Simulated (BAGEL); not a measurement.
# A workflow on C2F6O (SMILES FC(F)(F)OC(F)(F)F)

Wanted: a single-point energy (HF/6-31G*), then a single-point energy (NEVPT2(2,2)/6-31G*) of C2F6O. 

The calculation is run with BAGEL 1.2.2.

## 1. The molecule

C2F6O: 9 atoms, total charge 0, spin state singlet. As SMILES, `FC(F)(F)OC(F)(F)F`. Geometry: relaxed at PBE0-D4/def2-TZVP.

Bond lengths: F1–C2 1.316 Å, C2–F3 1.325 Å, C2–F4 1.324 Å, C2–O5 1.371 Å, O5–C6 1.371 Å, C6–F7 1.316 Å, C6–F8 1.324 Å, C6–F9 1.325 Å. Some angles: F1–C2–F3 109.4°, F1–C2–F4 108.9°, F1–C2–O5 106.5°, F3–C2–F4 108.3°, F3–C2–O5 112.3°, F4–C2–O5 111.4°, C2–O5–C6 120.1°, O5–C6–F7 106.5°, O5–C6–F8 111.4°, O5–C6–F9 112.3°.

## 2. A single-point energy at HF/6-31G(d) (density fitting with svp-jkfit, spherical functions) (run 1)

Input file calc.json:

```json
{ "bagel" : [

{
  "title" : "molecule",
  "basis" : "6-31gs.json",
  "df_basis" : "svp-jkfit",
  "angstrom" : true,
  "geometry" : [
    { "atom" : "F", "xyz" : [    2.076699,   -0.384546,   -0.999736 ] },
    { "atom" : "C", "xyz" : [    0.777769,   -0.429526,   -0.791066 ] },
    { "atom" : "F", "xyz" : [    0.159879,    0.303264,   -1.706256 ] },
    { "atom" : "F", "xyz" : [    0.367389,   -1.682366,   -0.915026 ] },
    { "atom" : "O", "xyz" : [    0.570659,    0.041544,    0.479914 ] },
    { "atom" : "C", "xyz" : [   -0.682941,    0.436364,    0.870824 ] },
    { "atom" : "F", "xyz" : [   -0.666101,    0.487084,    2.186094 ] },
    { "atom" : "F", "xyz" : [   -0.980110,    1.637760,    0.399820 ] },
    { "atom" : "F", "xyz" : [   -1.623161,   -0.409856,    0.475544 ] }
  ]
},
{
  "title" : "hf"
},
{
  "title" : "print",
  "file" : "orbitals.molden",
  "orbitals" : true
}

]}
```

The basis set 6-31G* is read from a file made from the Basis Set Exchange's data (not shown).

Run with:

```console
$ BAGEL_NUM_THREADS=1 BAGEL calc.json > calc.out
```

Standard output:

```text
* using 1 threads per process

  ===============================================================
  ===============================================================

  *** Geometry ***

  { "atom" : "F", "xyz" : [      3.924392,     -0.726687,     -1.889227 ] },
  { "atom" : "C", "xyz" : [      1.469770,     -0.811687,     -1.494898 ] },
  { "atom" : "F", "xyz" : [      0.302128,      0.573086,     -3.224357 ] },
  { "atom" : "F", "xyz" : [      0.694265,     -3.179211,     -1.729149 ] },
  { "atom" : "O", "xyz" : [      1.078389,      0.078507,      0.906906 ] },
  { "atom" : "C", "xyz" : [     -1.290571,      0.824608,      1.645619 ] },
  { "atom" : "F", "xyz" : [     -1.258748,      0.920455,      4.131119 ] },
  { "atom" : "F", "xyz" : [     -1.852139,      3.094918,      0.755550 ] },
  { "atom" : "F", "xyz" : [     -3.067330,     -0.774516,      0.898648 ] },

  Number of auxiliary basis functions:      689

  Since a DF basis is specified, we compute 2- and 3-index integrals:
    o Being stored without compression. Storage requirement is 0.088 GB

  Number of basis functions:      126
  Number of electrons      :       74

    * METHOD: MOLECULE                             0.72

  *** RHF ***

  === Nuclear Repulsion ===
   565.5753835800

      * DIIS with orbital gradients will be used.

  === RHF iteration (6-31gs.json) ===
      0       -746.74450624          0.02316837           0.32
      1       -747.07800995          0.01493774           0.30
      2       -747.25448163          0.00102147           0.30
      3       -747.25625281          0.00039215           0.29
      4       -747.25644172          0.00007787           0.30
      5       -747.25645416          0.00001508           0.30
      6       -747.25645462          0.00000495           0.31
      7       -747.25645465          0.00000122           0.31
      8       -747.25645465          0.00000041           0.30
      9       -747.25645465          0.00000013           0.31
     10       -747.25645465          0.00000006           0.30
     11       -747.25645465          0.00000002           0.30
     12       -747.25645465          0.00000000           0.31
    * SCF iteration converged.

    * Permanent dipole moment:
           (    0.019663,     0.001505,     0.016534) a.u.

    * METHOD: HF                                   4.45

    * METHOD: PRINT                                0.04

  ===============================================================
```

Wall time 5.4 s (1 thread of Arm Neoverse V1, shared host); peak memory 0.28 GiB.

## 3. The energy at NEVPT2(2,2)/6-31G(d) (density fitting with svp-jkfit, spherical functions) (run 2)

Input file input.json:

```json
{ "bagel": [

{
  "title": "molecule",
  "basis": "6-31gs.json",
  "df_basis": "svp-jkfit",
  "angstrom": true,
  "geometry": [
    { "atom": "F", "xyz": [    2.076699,   -0.384546,   -0.999736 ] },
    { "atom": "C", "xyz": [    0.777769,   -0.429526,   -0.791066 ] },
    { "atom": "F", "xyz": [    0.159879,    0.303264,   -1.706256 ] },
    { "atom": "F", "xyz": [    0.367389,   -1.682366,   -0.915026 ] },
    { "atom": "O", "xyz": [    0.570659,    0.041544,    0.479914 ] },
    { "atom": "C", "xyz": [   -0.682941,    0.436364,    0.870824 ] },
    { "atom": "F", "xyz": [   -0.666101,    0.487084,    2.186094 ] },
    { "atom": "F", "xyz": [   -0.980110,    1.637760,    0.399820 ] },
    { "atom": "F", "xyz": [   -1.623161,   -0.409856,    0.475544 ] }
  ]
},
{
  "title": "hf"
},
{
  "title": "casscf",
  "nstate": 1,
  "nact": 2,
  "nclosed": 36,
  "active": [15, 39],
  "maxiter": 200,
  "natocc": true
},
{
  "title": "nevpt2",
  "nstate": 1,
  "nact": 2,
  "nclosed": 36,
  "active": [15, 39],
  "maxiter": 200,
  "natocc": true,
  "ncore": 9
},
{
  "title": "print",
  "file": "orbitals.molden",
  "orbitals": true
}

]}
```

The basis set 6-31G* is read from a file made from the Basis Set Exchange's data (not shown).

Run with:

```console
$ BAGEL_NUM_THREADS=1 BAGEL input.json > input.out
```

Standard output:

```text
* using 1 threads per process

  ===============================================================
  ===============================================================

  *** Geometry ***

  { "atom" : "F", "xyz" : [      3.924392,     -0.726687,     -1.889227 ] },
  { "atom" : "C", "xyz" : [      1.469770,     -0.811687,     -1.494898 ] },
  { "atom" : "F", "xyz" : [      0.302128,      0.573086,     -3.224357 ] },
[... 5 lines of this table left out ...]
  { "atom" : "F", "xyz" : [     -3.067330,     -0.774516,      0.898648 ] },

  Number of auxiliary basis functions:      689

  Since a DF basis is specified, we compute 2- and 3-index integrals:
    o Being stored without compression. Storage requirement is 0.088 GB

  Number of basis functions:      126
  Number of electrons      :       74

    * METHOD: MOLECULE                             0.71

  *** RHF ***

[... 11 lines left out ...]
    * SCF iteration converged.
[... 1 line left out ...]
    * Permanent dipole moment:
[... 23 lines left out ...]
      1  0      -747.25850089     1.30e-04      1.01
[... 17 lines of this table left out ...]
     10  0      -747.26154084     4.66e-09      1.37

    * Second-order optimization converged. *

     guess   0:   closed 1.                   open ..

  === FCI iteration ===

      0  0      -747.25643905     5.83e-02      0.00
      1  0      -747.26153847     9.22e-04      0.00
      2  0 *    -747.26154084     1.29e-15      0.00

     * ci vector, state   0, <S^2> = 0.0000
       2.     0.9990434524

    * METHOD: CASSCF                              16.65

    * freezing 9 orbitals

  === DF-NEVPT2 calculation ===

    * 3-index integral transformation done
    * assembly done

      NEVPT2 correlation energy:   -1.4207428727      1.03

          (+0)     -1.2458715459
          (+0)'    -0.0491540391
          (+1)     -0.0467296617
          (+1)'    -0.0000000000
          (+2)     -0.0032499837
          (-1)     -0.0706424148
          (-1)'     0.0000000000
          (-2)     -0.0050952276

      NEVPT2 total energy:       -748.6822837126

    * METHOD: NEVPT2                               1.56

    * METHOD: PRINT                                0.04

  ===============================================================
```

Wall time 23 s (1 thread of Arm Neoverse V1, shared host); peak memory 0.29 GiB.

## 4. Results

| quantity | value |
| --- | --- |
| run 1, HF/6-31G*: total energy | -747.25645 Eh |
| run 1, HF/6-31G*: dipole moment | 0.07 D |
| run 1, HF/6-31G*: HOMO energy | -16.38 eV |
| run 1, HF/6-31G*: LUMO energy | 9.43 eV |
| run 1, HF/6-31G*: HOMO–LUMO gap | 25.80 eV |
| run 2, NEVPT2(2,2)/6-31G*: total energy | -748.68228 Eh |
